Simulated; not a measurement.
**SnS (puckered monolayer (GeS type), one sheet): optics runs under varied settings**

Which of these optics inputs for SnS (puckered monolayer (GeS type), one sheet) end well? Each is run as it stands.

Program: an electronic-structure code. Level of theory: plane waves, PAW; the settings change from run to run, as each input shows. These are calculated values, not measurements.

### 1 The structure to begin with

The structure is orthorhombic, space group Pmn2_1 (No. 31). Conventional cell: a = 3.949 Å, b = 28.657 Å, c = 4.488 Å, α = 90.00°, β = 90.00°, γ = 90.00°. Sn (site symmetry m) is surrounded by 3 S at 2.58 to 2.66 Å. Around S (site symmetry m) lie 3 Sn at 2.58 to 2.66 Å.

Coordinates:

```
CELL_PARAMETERS angstrom
4.48820 0.00000 0.00000
0.00000 3.94864 0.00000
0.00000 0.00000 28.65662
ATOMIC_POSITIONS crystal
Sn 0.10748 0.00000 0.38271
S 0.49252 0.50000 0.36835
Sn 0.60748 0.50000 0.28031
S 0.99252 0.00000 0.29467
```

The cell was relaxed beforehand with r2SCAN; those runs aren't shown. The cell holds one sheet and vacuum, and is periodic in the plane alone; ε, where given, is a mean over the whole height of the cell, so ε₂ and ε₁ − 1 scale inversely with that height and aren't the sheet's own values. No run includes spin-orbit coupling, which matters for Sn.


### 2 Try 1

Contents of input.yaml:

```yaml
crystal:
  lattice:
    - [4.4881978562, 0.0, 0.0]
    - [0.0, 3.9486441586, 0.0]
    - [0.0, 0.0, 28.6566153992]
  atoms:
    - { symbol: Sn, position: [0.1074839576, 0.0, 0.3827135156] }
    - { symbol: S, position: [0.4925160424, 0.5, 0.3683498885] }
    - { symbol: Sn, position: [0.6074839576, 0.5, 0.280309655] }
    - { symbol: S, position: [-0.0074839576, 0.0, 0.2946732821] }
  periodic: [true, true, false]
kpoints:
  mp_grid: { grid: [4, 4, 1] }
hamiltonian:
  xc: pbesol
scf:
  occupations: { method: fixed }
output:
  optics:
    e_range: [0.5, 30]
    de: 0.05
    sigma: 0.03
    scissors: 1.5
    scheme: gaussian
    bands: auto
    eta: 0.1
```

Launch:

```console
dft run input.yaml --threads 4 --pin off --max-ram 5529MiB --backend cpu --events-out ev --progress --plain --runs-dir out
```

What it wrote:

```text
Error: YAML parse error: error: line 26 column 5: unknown field `eta`, expected one of e_range, de, sigma, scheme, scissors, drude_damping, nscf_kmesh, kdotp_interpolation, bands, direct_gap_floor, off_mesh_gap_check, smearing_carriers
  --> <input>:26:5
   |
24 |     scheme: gaussian
25 |     bands: auto
26 |     eta: 0.1
   |     ^ unknown field `eta`, expected one of e_range, de, sigma, scheme, scissors, drude_damping, nscf_kmesh, kdotp_interpolation, bands, direct_gap_floor, off_mesh_gap_check, smearing_carriers
27 | checkpoint: { write: ck, compress: false, write_wavefunctions: false,…
   |
```

Wall time 0.02 s (4 threads of Intel Xeon Platinum 8559C (Emerald Rapids), shared host); peak memory 0.028 GiB.

What is wrong: The program refused the input. Optics has no key eta. Fix: remove it; the width is sigma.

### 3 Try 2

input.yaml, as its differences from that of step 2:

```diff
@@ -12,5 +12,5 @@
 kpoints:
-  mp_grid: { grid: [4, 4, 1] }
+  mp_grid: { grid: [6, 6, 1] }
 hamiltonian:
-  xc: pbesol
+  xc: r2scan
 scf:
@@ -19,8 +19,8 @@
   optics:
-    e_range: [0.5, 30]
-    de: 0.05
+    e_range: [0, 20]
+    de: 0.2
     sigma: 0.03
-    scissors: 1.5
-    scheme: gaussian
-    bands: auto
+    scissors: 0
+    scheme: fermi_dirac
+    bands: scf
     eta: 0.1
```

Launch:

```console
dft run input.yaml --threads 4 --pin off --max-ram 5529MiB --backend cpu --events-out ev --progress --plain --runs-dir out
```

What it wrote:

```text
Error: YAML parse error: error: line 26 column 5: unknown field `eta`, expected one of e_range, de, sigma, scheme, scissors, drude_damping, nscf_kmesh, kdotp_interpolation, bands, direct_gap_floor, off_mesh_gap_check, smearing_carriers
  --> <input>:26:5
   |
24 |     scheme: fermi_dirac
25 |     bands: scf
26 |     eta: 0.1
   |     ^ unknown field `eta`, expected one of e_range, de, sigma, scheme, scissors, drude_damping, nscf_kmesh, kdotp_interpolation, bands, direct_gap_floor, off_mesh_gap_check, smearing_carriers
27 | checkpoint: { write: ck, compress: false, write_wavefunctions: false,…
   |
```

Run time: 0.02 s. Hardware: 4 threads of Intel Xeon Platinum 8559C (Emerald Rapids), shared host; peak memory 0.03 GiB.

**Diagnosis.** The program refused the input. Optics has no key eta. To mend it, remove it; the width is sigma.

### 4 Summary

| try | settings | ended | fault | time |
| --- | --- | --- | --- | --- |
| 1 | PBEsol, 4×4×1, gaussian width 0.03 eV, scissors 1.5 eV | refused | optics has no key eta | 0.02 s |
| 2 | r2SCAN, 6×6×1, fermi-dirac width 0.03 eV, scissors 0 eV | refused | optics has no key eta | 0.02 s |

**Reading.** 2 refused. No run passed without a fault or warning, so no result is quoted.
